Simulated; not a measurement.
# InTe2: one candidate structure, part 3 of 3

Where does InTe2 go from the start given, CaC2 type (I4/mmm, No. 139)?

DFT PBE, scalar-relativistic, plane waves, PAW.

**4. Relaxing cell and atoms (candidate A)**

Input file input.yaml:

```yaml
crystal:
  lattice:
    - [-2.1722703337, 2.1722703337, 5.2615971491]
    - [2.1722703337, -2.1722703337, 5.2615971491]
    - [2.1722703337, 2.1722703337, -5.2615971491]
  atoms:
    - { symbol: In, position: [0.0, 0.0, 0.0] }
    - { symbol: Te, position: [0.6329544074, 0.6329544074, 0.0] }
    - { symbol: Te, position: [0.3670455926, 0.3670455926, 0.0] }
basis:
  ecutwfc: 420
kpoints:
  mp_grid: { grid: [16, 16, 16] }
hamiltonian:
  xc: pbe
scf:
  occupations: { method: gaussian, width: 0.1 }
output:
  forces: true
  stress: true
  eigenvalues: true
  write_density: true
  write_potential: true
  elf: true
  volumetric_format: npy
relax:
  adjacent_minimum: "off"
  f_tol: 0.01
  max_steps: 80
  cell: { stress_tol: 0.05 }
```

Started as:

```console
$ dft run input.yaml --threads 1 --pin off --max-ram 2560MiB --backend cpu --events-out ev --progress --plain --runs-dir out
```

The log of the run:

```text
Warning: RAYON_NUM_THREADS=1 ignored (pool sized by the plan → 1); use --threads N
Engine: dft, x86_64-unknown-linux-gnu
Pseudopotentials: kind: paw
Pseudopotential: In, paw, valence charge 13, recommended cutoff 420 eV (normal), In.paw
Pseudopotential: Te, paw, valence charge 16, recommended cutoff 420 eV (normal), Te.paw
Functional definition: PBE
  parameter kappa = 0.804
  parameter beta = 0.06672455060314922
  exchange = pbe_x(kappa = kappa, mu = beta*pi^2/3)
  correlation = pbe_c(beta = beta)
Crystal: 3 atoms, lattice volume = 99.313 Å³
Basis set: ecut = 420 eV, 1921 PW (Γ), exchange–correlation on 90×90×90 points (8 copies of the dense FFT grid, shifted against one another)
Bands: 27, of which v1, the nominal top of the filled ones, is band 23 counted from 1 (22 counted from 0)
Symmetry: 16 space group operations
Space group: I4/mmm (ITA 139), of the structure as read, at distance tolerance 4.6e-5 Å
k-points: 349 of 4096
Non-local potential: In, projectors of the file, l = 0: 2, l = 1: 2, l = 2: 2, l = 3: 2
Non-local potential: Te, projectors of the file, l = 0: 2, l = 1: 2, l = 2: 2, l = 3: 2
PAW form: soft (Blöchl's): semilocal exchange-correlation on the pseudo side does not see the compensation charge
PAW one-centre angular grid: In, 590 points (default); XC on 64 Gauss nodes
PAW one-centre angular grid: Te, 590 points (default); XC on 64 Gauss nodes
Initial density: superposition of atomic densities (neutral atoms: chi_scale 0, normalization atom), corrected by the library's trained network
Initial wavefunctions: pseudopotential atomic-orbital guess
Functional: x = pbe(κ = 0.804, μ = 0.2195149727645171), c = pbe(β = 0.06672455060314922)
SCF iter   1: F=—  HF=-19557.616345 eV  |F-HF|=—  |Δ(HF+E_count)|=         —  Δρ=2.00e-3  dr2=7.93e-3  ethr=1.77e-3  ⟨swp⟩=6.4  Hψ=42296  notcnv=0
preconditioner: auto → Kerker (q_TF=auto, 2.391 Å⁻¹)  [metal: Δε(μ)=0.006 eV  Ē_g=11.410 eV  σ=0.100 eV  W_gap=0.03  n_scr=32 (ndim 8)  ℏωp=18.6 eV  f_vac=0.000  D(μ)=2.94/eV (n_scr^D=22)]
SCF iter   2: F=—  HF=-19557.613897 eV  |F-HF|=—  |Δ(HF+E_count)|=   2.45e-3  Δρ=1.38e-3  dr2=3.89e-3  ethr=1.76e-5  ⟨swp⟩=2.1  Hψ=16454  notcnv=0
SCF iter   3: F=—  HF=-19557.613857 eV  |F-HF|=—  |Δ(HF+E_count)|=   3.93e-5  Δρ=6.85e-4  dr2=3.44e-4  ethr=8.65e-6  ⟨swp⟩=2.0  Hψ=13778  notcnv=0
SCF iter   4: F=—  HF=-19557.613743 eV  |F-HF|=—  |Δ(HF+E_count)|=   1.15e-4  Δρ=3.46e-4  dr2=9.79e-5  ethr=7.64e-7  ⟨swp⟩=2.3  Hψ=15397  notcnv=0
SCF iter   5: F=—  HF=-19557.613744 eV  |F-HF|=—  |Δ(HF+E_count)|=   1.67e-6  Δρ=7.96e-5  dr2=7.65e-6  ethr=2.18e-7  ⟨swp⟩=2.0  Hψ=17265  notcnv=0
SCF iter   6: F=—  HF=-19557.613745 eV  |F-HF|=—  |Δ(HF+E_count)|=   6.29e-7  Δρ=2.36e-5  dr2=5.84e-7  ethr=1.70e-8  ⟨swp⟩=2.0  Hψ=17286  notcnv=0
SCF iter   7: F=—  HF=-19557.613745 eV  |F-HF|=—  |Δ(HF+E_count)|=   6.18e-8  Δρ=1.14e-5  dr2=1.57e-7  ethr=2.22e-10  ⟨swp⟩=11.5  Hψ=74170  notcnv=0
SCF iter   8: F=-19557.613745 eV  HF=-19557.613745 eV  |F-HF|=2.02e-8  |Δ(HF+E_count)|=   3.07e-8  Δρ=3.95e-6  dr2=2.61e-8  ethr=2.22e-10  ⟨swp⟩=8.8  Hψ=58107  notcnv=0
SCF 1 converged in 8 iterations: F = -19557.613745 eV  dr2 = 2.61e-8
relax step   1: F+E_penalty+E_count = -19557.61374497 eV  Δ(F+E_penalty+E_count) = +0.000e0 eV  max|allowed force component| = 5.549e-4 eV/Å  Δτ_max = 0.0000 Å  P = -0.274 GPa  Ω = 99.313 Å³  (8 SCF iters, dr2 threshold 1.00e-7 eV, accepted)
Crystal: 3 atoms, lattice volume = 98.270 Å³
Basis set: ecut = 420 eV, 1905 PW (Γ), exchange–correlation on 90×90×90 points (8 copies of the dense FFT grid, shifted against one another)
Initial density: handed on by an earlier stage of this run
Initial wavefunctions: those handed on with the density
iter 1 solved again at ethr=1.58e-7 eV; its pass at ethr=3.10e-3 eV (dr2=7.13e-5 eV) is discarded
SCF iter   1: F=—  HF=-19557.615666 eV  |F-HF|=—  |Δ(HF+E_count)|=         —  Δρ=2.76e-4  dr2=1.01e-4  ethr=1.58e-7  ⟨swp⟩=3.0  Hψ=53501  notcnv=0
preconditioner: auto → Kerker (q_TF=auto, 2.395 Å⁻¹)  [metal: Δε(μ)=0.005 eV  Ē_g=11.428 eV  σ=0.100 eV  W_gap=0.03  n_scr=32 (ndim 8)  ℏωp=18.7 eV  f_vac=0.000  D(μ)=2.81/eV (n_scr^D=14)]
SCF iter   2: F=—  HF=-19557.615655 eV  |F-HF|=—  |Δ(HF+E_count)|=   1.06e-5  Δρ=1.86e-4  dr2=4.83e-5  ethr=1.58e-7  ⟨swp⟩=1.0  Hψ=9423  notcnv=0
SCF iter   3: F=—  HF=-19557.615648 eV  |F-HF|=—  |Δ(HF+E_count)|=   7.20e-6  Δρ=3.35e-5  dr2=2.40e-6  ethr=1.07e-7  ⟨swp⟩=2.0  Hψ=11593  notcnv=0
SCF iter   4: F=—  HF=-19557.615648 eV  |F-HF|=—  |Δ(HF+E_count)|=   3.14e-7  Δρ=1.30e-5  dr2=4.50e-7  ethr=5.34e-9  ⟨swp⟩=2.1  Hψ=11984  notcnv=0
SCF iter   5: F=-19557.615648 eV  HF=-19557.615648 eV  |F-HF|=4.72e-9  |Δ(HF+E_count)|=   5.91e-8  Δρ=4.37e-6  dr2=4.65e-8  ethr=6.67e-10  ⟨swp⟩=10.9  Hψ=68272  notcnv=0
SCF 2 converged in 5 iterations: F = -19557.615648 eV  dr2 = 4.65e-8
relax step   2: F+E_penalty+E_count = -19557.61564817 eV  Δ(F+E_penalty+E_count) = -1.903e-3 eV  max|allowed force component| = 1.450e-2 eV/Å  Δτ_max = 0.0031 Å  P = -0.096 GPa  Ω = 98.270 Å³  energy of the carried Pulay correction = +1.792e-4 eV  (5 SCF iters, dr2 threshold 3.00e-7 eV, accepted)
Crystal: 3 atoms, lattice volume = 97.034 Å³
Basis set: ecut = 420 eV, 1897 PW (Γ), exchange–correlation on 90×90×90 points (8 copies of the dense FFT grid, shifted against one another)
iter 1 solved again at ethr=9.31e-7 eV; its pass at ethr=3.10e-3 eV (dr2=4.19e-4 eV) is discarded
SCF iter   1: F=—  HF=-19557.616342 eV  |F-HF|=—  |Δ(HF+E_count)|=         —  Δρ=5.68e-4  dr2=4.30e-4  ethr=9.31e-7  ⟨swp⟩=2.1  Hψ=57223  notcnv=0
preconditioner: auto → Kerker (q_TF=auto, 2.400 Å⁻¹)  [metal: Δε(μ)=0.006 eV  Ē_g=11.447 eV  σ=0.100 eV  W_gap=0.03  n_scr=32 (ndim 8)  ℏωp=18.8 eV  f_vac=0.000  D(μ)=2.58/eV (n_scr^D=14)]
SCF iter   2: F=—  HF=-19557.616274 eV  |F-HF|=—  |Δ(HF+E_count)|=   6.76e-5  Δρ=3.79e-4  dr2=2.08e-4  ethr=9.31e-7  ⟨swp⟩=1.0  Hψ=9423  notcnv=0
SCF iter   3: F=—  HF=-19557.616222 eV  |F-HF|=—  |Δ(HF+E_count)|=   5.25e-5  Δρ=5.85e-5  dr2=5.86e-6  ethr=4.61e-7  ⟨swp⟩=2.0  Hψ=12054  notcnv=0
SCF iter   4: F=—  HF=-19557.616239 eV  |F-HF|=—  |Δ(HF+E_count)|=   1.72e-5  Δρ=2.49e-5  dr2=1.48e-6  ethr=1.30e-8  ⟨swp⟩=2.5  Hψ=16775  notcnv=0
SCF iter   5: F=—  HF=-19557.616239 eV  |F-HF|=—  |Δ(HF+E_count)|=   8.37e-8  Δρ=8.43e-6  dr2=2.06e-7  ethr=3.29e-9  ⟨swp⟩=2.0  Hψ=11311  notcnv=0
SCF iter   6: F=-19557.616239 eV  HF=-19557.616239 eV  |F-HF|=2.98e-10  |Δ(HF+E_count)|=   1.56e-8  Δρ=3.09e-6  dr2=1.47e-8  ethr=2.08e-10  ⟨swp⟩=10.2  Hψ=64299  notcnv=0
SCF 3 converged in 6 iterations: F = -19557.616239 eV  dr2 = 1.47e-8
relax step   3: F+E_penalty+E_count = -19557.61623902 eV  Δ(F+E_penalty+E_count) = -5.909e-4 eV  max|allowed force component| = 6.664e-2 eV/Å  Δτ_max = 0.0078 Å  P = -0.070 GPa  Ω = 97.034 Å³  energy of the carried Pulay correction = +3.895e-4 eV  (6 SCF iters, dr2 threshold 9.38e-8 eV, accepted)
Crystal: 3 atoms, lattice volume = 97.311 Å³
iter 1 solved again at ethr=5.08e-8 eV; its pass at ethr=3.10e-3 eV (dr2=2.29e-5 eV) is discarded
SCF iter   1: F=—  HF=-19557.616636 eV  |F-HF|=—  |Δ(HF+E_count)|=         —  Δρ=2.54e-4  dr2=3.00e-5  ethr=5.08e-8  ⟨swp⟩=3.3  Hψ=51949  notcnv=0
preconditioner: auto → Kerker (q_TF=auto, 2.399 Å⁻¹)  [metal: Δε(μ)=0.011 eV  Ē_g=11.459 eV  σ=0.100 eV  W_gap=0.06  n_scr=32 (ndim 8)  ℏωp=18.8 eV  f_vac=0.000  D(μ)=2.60/eV (n_scr^D=14)]
SCF iter   2: F=—  HF=-19557.616637 eV  |F-HF|=—  |Δ(HF+E_count)|=   1.53e-6  Δρ=1.48e-4  dr2=1.18e-5  ethr=5.08e-8  ⟨swp⟩=1.3  Hψ=11441  notcnv=0
SCF iter   3: F=—  HF=-19557.616638 eV  |F-HF|=—  |Δ(HF+E_count)|=   8.77e-7  Δρ=2.04e-5  dr2=6.15e-7  ethr=2.62e-8  ⟨swp⟩=2.0  Hψ=11810  notcnv=0
SCF iter   4: F=-19557.616638 eV  HF=-19557.616638 eV  |F-HF|=8.44e-10  |Δ(HF+E_count)|=   3.91e-9  Δρ=8.80e-6  dr2=9.57e-8  ethr=6.17e-10  ⟨swp⟩=10.5  Hψ=68823  notcnv=0
SCF 4 converged in 4 iterations: F = -19557.616638 eV  dr2 = 9.57e-8
relax step   4: F+E_penalty+E_count = -19557.61663804 eV  Δ(F+E_penalty+E_count) = -3.990e-4 eV  max|allowed force component| = 1.951e-2 eV/Å  Δτ_max = 0.0096 Å  P = +0.075 GPa  Ω = 97.311 Å³  energy of the carried Pulay correction = +3.387e-4 eV  (4 SCF iters, dr2 threshold 2.78e-7 eV, accepted)
Crystal: 3 atoms, lattice volume = 97.472 Å³
iter 1 solved again at ethr=7.25e-9 eV; its pass at ethr=3.10e-3 eV (dr2=3.26e-6 eV) is discarded
SCF iter   1: F=—  HF=-19557.616659 eV  |F-HF|=—  |Δ(HF+E_count)|=         —  Δρ=3.62e-5  dr2=1.13e-6  ethr=7.25e-9  ⟨swp⟩=3.0  Hψ=50205  notcnv=0
preconditioner: auto → Kerker (q_TF=auto, 2.399 Å⁻¹)  [metal: Δε(μ)=0.007 eV  Ē_g=11.451 eV  σ=0.100 eV  W_gap=0.04  n_scr=32 (ndim 8)  ℏωp=18.8 eV  f_vac=0.000  D(μ)=2.62/eV (n_scr^D=14)]
SCF iter   2: F=—  HF=-19557.616659 eV  |F-HF|=—  |Δ(HF+E_count)|=   2.44e-7  Δρ=2.10e-5  dr2=4.63e-7  ethr=2.50e-9  ⟨swp⟩=1.0  Hψ=9432  notcnv=0
SCF iter   3: F=—  HF=-19557.616659 eV  |F-HF|=—  |Δ(HF+E_count)|=   2.52e-8  Δρ=3.87e-6  dr2=3.95e-8  ethr=1.03e-9  ⟨swp⟩=1.9  Hψ=10534  notcnv=0
SCF iter   4: F=-19557.616659 eV  HF=-19557.616659 eV  |F-HF|=1.14e-9  |Δ(HF+E_count)|=  5.93e-10  Δρ=1.68e-6  dr2=5.92e-9  ethr=8.36e-11  ⟨swp⟩=9.3  Hψ=62477  notcnv=0
SCF 5 converged in 4 iterations: F = -19557.616659 eV  dr2 = 5.92e-9
relax step   5: F+E_penalty+E_count = -19557.61665923 eV  Δ(F+E_penalty+E_count) = -2.120e-5 eV  max|allowed force component| = 9.775e-5 eV/Å  Δτ_max = 0.0005 Å  P = +0.005 GPa  Ω = 97.472 Å³  energy of the carried Pulay correction = +3.097e-4 eV  (4 SCF iters, dr2 threshold 3.76e-8 eV, accepted)
Initial wavefunctions: pseudopotential atomic-orbital guess (no wavefunctions were taken with the density)
iter 1 solved again at ethr=4.33e-7 eV; its pass at ethr=3.10e-3 eV (dr2=1.95e-4 eV) is discarded
SCF iter   1: F=—  HF=-19557.616349 eV  |F-HF|=—  |Δ(HF+E_count)|=         —  Δρ=2.49e-5  dr2=1.09e-7  ethr=4.33e-7  ⟨swp⟩=3.0  Hψ=67258  notcnv=0
eigensolver tolerance schedule: the retry pair's looser diagonalisation over-reported the residual by 1786.41 of it (diagonalisation noise at 0.33 of the residual, at the tolerance the schedule requests for it); recorded, not acted on — ethr = c·dr2/N_el stays at c = 1.0e-1
SCF iter   2: F=—  HF=-19557.616346 eV  |F-HF|=—  |Δ(HF+E_count)|=   3.88e-6  Δρ=1.26e-5  dr2=3.01e-8  ethr=2.42e-10  ⟨swp⟩=2.4  Hψ=17696  notcnv=0
SCF iter   3: F=—  HF=-19557.616346 eV  |F-HF|=—  |Δ(HF+E_count)|=   3.70e-8  Δρ=2.30e-6  dr2=3.86e-9  ethr=6.68e-11  ⟨swp⟩=2.4  Hψ=15860  notcnv=0
SCF iter   4: F=—  HF=-19557.616346 eV  |F-HF|=—  |Δ(HF+E_count)|=  4.44e-10  Δρ=3.68e-7  dr2=4.10e-10  ethr=8.57e-12  ⟨swp⟩=2.0  Hψ=13790  notcnv=0
SCF iter   5: F=—  HF=-19557.616346 eV  |F-HF|=—  |Δ(HF+E_count)|=  7.28e-12  Δρ=1.74e-7  dr2=8.18e-11  ethr=1.00e-12  ⟨swp⟩=2.2  Hψ=10766  notcnv=0
SCF iter   6: F=-19557.616346 eV  HF=-19557.616346 eV  |F-HF|=0.00e0  |Δ(HF+E_count)|=    0.00e0  Δρ=5.19e-8  dr2=3.30e-12  ethr=1.00e-12  ⟨swp⟩=7.1  Hψ=44362  notcnv=0
SCF 6 converged in 6 iterations: F = -19557.616346 eV  dr2 = 3.30e-12
relax step   6: F+E_penalty+E_count = -19557.61634560 eV  Δ(F+E_penalty+E_count) = +3.136e-4 eV  max|allowed force component| = 1.165e-4 eV/Å  Δτ_max = 0.0000 Å  P = +0.005 GPa  Ω = 97.472 Å³  stress off target by 7.54e-3 GPa  SCF on the basis re-selected at this cell (its energy is not comparable with the rows above)  (6 SCF iters)
basis re-selected at this cell: Δ(F+E_penalty+E_count) = +3.136e-4 eV, ΔP = -0.000 GPa vs the last step (what re-selecting the basis moved, of the pressure what is left beyond the Pulay correction that the steps carried, after the strain that the cell walked since its last selection, with what the two solves' SCF thresholds leave and, on support functions, any second-order correction that the steps lacked; it is no measure of the basis error at this ecutwfc). This SCF's stress stands 7.54e-3 GPa from its target on what of the cell is left free (relax.cell.stress_tol is 5.00e-2 GPa) and its largest allowed force component is 1.17e-4 eV/Å (relax.f_tol is 1.00e-2 eV/Å): within both
SCF converged after 6 iterations
Free energy (F): -19557.616346 eV
Harris-Foulkes:  -19557.616346 eV  (|F-HF|=0.00e0)
Internal energy: -19557.603265 eV  (E = F + TS)
E sigma→0 (E₀):  -19557.609805 eV
Entropy (-TS):   -0.013081 eV (-4.360 meV/atom)
Fermi energy:    8.435962 eV
--- Per-component energies (eV) ---
  E_band       = -573.267435
  E_kinetic    = 599.695313
  E_local      = -3712.470107  (includes V_loc(G=0)·N_el)
  E_nonlocal   = -254.345530
  E_hartree    = 2078.868676
  E_xc         = -463.353566
  E_vxc        = -306.435440  (∫ρ·V_xc dr)
  E_paw        = -13475.951677  (= ΣΔE_a)
  E_vpaw       = -1057.448680  (= ΣTr[D̂ρ^β])
  E_aug_tail   = -0.000332  (compensation charges beyond the density's cutoff)
  E_ewald      = -4330.046041
  E_smearing   = -0.013081  (= −TS)
  E_closure    = 0.000000  (closes the sum)
  Σ components = -19557.616346   (vs F -19557.616346, Δ=0.00e0)
--- Forces (eV/Å), atoms counted from 1 ---
  atom   1  In     0.00000000     0.00000000     0.00000000
  atom   2  Te     0.00000000    -0.00000000     0.00011655
  atom   3  Te     0.00000000    -0.00000000    -0.00011655
  max |Σ_I F_I| component: 6.94e-18 eV/Å
--- Stress (GPa, compression-positive) ---
        0.003910       0.000000       0.000000
        0.000000       0.003910       0.000000
        0.000000       0.000000       0.007538
  P = ⅓ Tr σ = 0.0051 GPa (0.051 kbar)
--- Band table (eV; the first three rows and the last of 349) ---
  k-point 0: bands = ["-28.6165", "-28.5153", "-28.5153", "-28.4960", "-28.4821", "-28.4821", "-28.3458", "-28.3453", "-28.3431", "-28.3400", "-5.7860", "-5.7840", "-5.7683", "-5.7520", "-5.7520", "-4.1775", "-1.0935", "3.7332", "5.4632", "6.5501", "6.5501", "7.5888", "7.5888", "8.4367", "12.7693", "13.4731", "13.7319"]
  k-point 1: bands = ["-28.6165", "-28.5154", "-28.5153", "-28.4960", "-28.4821", "-28.4820", "-28.3458", "-28.3452", "-28.3429", "-28.3401", "-5.7836", "-5.7821", "-5.7699", "-5.7533", "-5.7525", "-4.1457", "-1.0896", "3.7788", "4.9924", "6.4493", "7.1276", "7.2554", "7.4841", "8.8717", "12.8513", "13.3024", "13.6846"]
  k-point 2: bands = ["-28.6165", "-28.5158", "-28.5153", "-28.4958", "-28.4822", "-28.4816", "-28.3457", "-28.3451", "-28.3427", "-28.3403", "-5.7818", "-5.7764", "-5.7719", "-5.7568", "-5.7540", "-4.0504", "-1.0817", "3.9085", "4.3446", "6.1841", "6.8291", "7.2146", "8.0322", "9.5632", "12.0769", "13.0483", "13.5862"]
  k-point 348: bands = ["-28.6179", "-28.5183", "-28.5183", "-28.4946", "-28.4790", "-28.4790", "-28.3465", "-28.3436", "-28.3423", "-28.3418", "-5.7942", "-5.7842", "-5.7682", "-5.7506", "-5.7506", "-3.6134", "-2.3025", "4.1656", "5.7992", "5.7992", "7.1205", "8.8150", "9.0609", "9.0609", "11.5392", "11.8738", "13.6854"]
--- Relaxed structure (5 steps of the walk, 5 accepted, 1 SCFs on fresh bases) ---
  F+E_penalty+E_count = -19557.61634560 eV   max|allowed force component| = 1.165e-4 eV/Å   (the final SCF, on the basis selected at the relaxed cell)
  cell:  # Å, volume = 97.4724 Å³
    - [-2.1485545142748057, 2.1485545142748057, 5.278725379437551]
    - [2.1485545142748057, -2.1485545142748057, 5.278725379437551]
    - [2.1485545142748057, 2.1485545142748057, -5.278725379437551]
  atoms:
    - { symbol: In, position: [-1.2363571080362449e-19, -1.2363571080362449e-19, -3.1169451406187e-36] }
    - { symbol: Te, position: [0.6331262282034219, 0.6331262282034219, 1.4325325950404752e-36] }
    - { symbol: Te, position: [0.3668737717965781, 0.3668737717965781, 1.4854949053688691e-36] }
```

Wall time 2.5 min (1 thread of Intel Xeon 6975P-C (Granite Rapids), shared host); peak memory 1 GiB.

Step by step:

```csv
step,energy from step 1 (eV/cell),largest force component (eV/Å),pressure (GPa),volume (Å³)
1,0.0000,0.0006,-0.27,99.31
2,-0.0019,0.0145,-0.10,98.27
3,-0.0025,0.0666,-0.07,97.03
4,-0.0029,0.0195,0.08,97.31
5,-0.0029,0.0001,0.01,97.47
6,-0.0026,0.0001,0.01,97.47
```

Step 1 is the start. Step 6 repeats the geometry before it on a plane-wave basis chosen anew for that cell, so its energy need not be comparable with the rows above.

Lengths and angles in the start's conventional setting:

|  | before | after | change |
| --- | --- | --- | --- |
| a (Å) | 4.345 | 4.297 | -1.1 % |
| b (Å) | 4.345 | 4.297 | -1.1 % |
| c (Å) | 10.523 | 10.557 | +0.3 % |
| volume (Å³/atom) | 33.10 | 32.49 | -1.9 % |
| shortest distance (Å) | 2.798 | 2.811 | +0.5 % |
| space group (0.01 Å) | I4/mmm | I4/mmm | same |

The run keeps the 16 symmetry operations of the start, so it could not have lowered the symmetry.

Axes a, b and c in the maps are those of this run's conventional cell (a, b, c = 4.297, 4.297, 10.557 Å).

Density in a lattice plane of the grid's cell (edges 4.30 and 10.56 Å, at 0.000 of the third edge), which holds In and Te.

Ten even steps from '0' (0.03 e/Å³) to '9' (15.40 e/Å³):
```
2100000001
0000000000
0000000000
0000000000
0000000000
1000000000
9400000004
7300000003
0000000000
0000000000
0000000000
7300000003
9400000004
1000000000
0000000000
0000000000
0000000000
0000000000
2100000001
8400000004
```
Columns run along the first of these edges and rows up along the second, over one cell in 10 and 20 even steps from the bottom left corner. Atoms in the plane (fractional): In at (0.00, 0.00), Te at (0.00, 0.63), Te at (0.00, 0.37).

ELF in the same plane.

Ten even steps from ' ' (0.00) to '@' (0.69):
```
..------..  ..------
==----::......::----
::::..............::
......          ....
####**::      ::**##
++**%%%%::  ::%%%%**
  ..##@@==..==@@##..
  ::##@@--..--@@##::
++**##++..  ..++##**
@@%%++::      ::++%%
++**##++..  ..++##**
  ::##@@--..--@@##::
  ..##@@==..==@@##..
++**%%%%::  ::%%%%**
####**::      ::**##
......          ....
::::..............::
==----::......::----
..------..  ..------
    ==--..  ..--==  
```
Columns run along the first of these edges and rows up along the second, over one cell in 10 and 20 even steps from the bottom left corner. Atoms in the plane (fractional): In at (0.00, 0.00), Te at (0.00, 0.63), Te at (0.00, 0.37).

Both are smooth fields of the valence electrons: close to the nuclei they are not physical.

Outside the cores ELF peaks at 0.72 beside Te, off the lines to its neighbours, 1.3 Å from Te; 0.63 on the Te–Te line, 1.4 Å from Te.

**5. Changed: mp_grid.grid [8, 8, 8], n_extra_bands 16**

Input file input.yaml:

```yaml
crystal:
  lattice:
    - [-2.1485545143, 2.1485545143, 5.2787253794]
    - [2.1485545143, -2.1485545143, 5.2787253794]
    - [2.1485545143, 2.1485545143, -5.2787253794]
  atoms:
    - { symbol: In, position: [0.0, 0.0, 0.0] }
    - { symbol: Te, position: [0.6331262282, 0.6331262282, 0.0] }
    - { symbol: Te, position: [0.3668737718, 0.3668737718, 0.0] }
basis:
  ecutwfc: 420
kpoints:
  mp_grid: { grid: [8, 8, 8] }
hamiltonian:
  xc: pbe
scf:
  occupations: { method: gaussian, width: 0.1 }
  n_extra_bands: 16
output:
  forces: true
  eigenvalues: true
  stress: true
```

Started as:

```console
$ dft run input.yaml --threads 1 --pin off --max-ram 2560MiB --backend cpu --events-out ev --progress --plain --runs-dir out
```

The log of the run, shortened:

```text
Warning: RAYON_NUM_THREADS=1 ignored (pool sized by the plan → 1); use --threads N
[...]
scf.n_extra_bands = 16 over 23 filled bands (N_el = 45.0): the run solves 39 bands
[...]
[... 4 set-up lines as earlier in the session ...]
[...]
Crystal: 3 atoms, lattice volume = 97.472 Å³
[...]
Fermi energy:    8.449498 eV
[...]
--- Forces (eV/Å), atoms counted from 1 ---
  atom   1  In     0.00000000     0.00000000     0.00000000
  atom   2  Te     0.00000000     0.00000000     0.01080387
  atom   3  Te     0.00000000     0.00000000    -0.01080387
[...]
--- Stress (GPa, compression-positive) ---
        0.049081       0.000000       0.000000
        0.000000       0.049081       0.000000
        0.000000       0.000000       0.006531
  P = ⅓ Tr σ = 0.0349 GPa (0.349 kbar)
--- Band table (eV; the first three rows and the last of 59) ---
[...]
```

Wall time 4.8 s (1 thread of Intel Xeon 6975P-C (Granite Rapids), shared host); peak memory 0.48 GiB.

```
    run     ending  energy change  pressure (GPa)  gap (eV)  force (eV/Å)  cycles     time
 step 4  converged              0             0.0      0.00          0.00       -  2.5 min
variant  converged  +1.0 meV/atom             0.0      0.00          0.01       7    4.8 s
```

Changing the k-point mesh and band count moves the energy by +1.0 meV/atom. The energy is not variational in the mesh, so the sign tells nothing. Of the settings changed, the mesh is the one that moves energies this far.

**6. Ranking**

What follows sums up all 3 parts.

Formation energies count from the elements, computed with the same settings in runs not shown here.

Rows marked E are candidates relaxed earlier by the same steps.

| candidate | start | space group at the end | atoms | volume (Å³/atom) | energy above the lowest (meV/atom) | gap on the mesh (eV) | formation energy (eV/atom) |
| --- | --- | --- | --- | --- | --- | --- | --- |
| E1 | marcasite type (Pnnm, No. 58) | Pnnm | 6 | 36.55 | 0.0 | 0.00 | -0.117 |
| A | CaC2 type (I4/mmm, No. 139) | I4/mmm | 3 | 32.49 | 168.1 | 0.00 | +0.051 |

What this shows: The lowest is E1, in Pnnm; A follows 168 meV/atom higher. Other structures, not tried here, may lie lower. With -0.12 eV/atom the lowest lies under the elements, which doesn't yet make it stable against other compounds of them. The runs treat Te without spin-orbit coupling. Where forces pass 15 eV/Å atoms stand far too close, the PAW spheres overlap strongly and those numbers are rough.
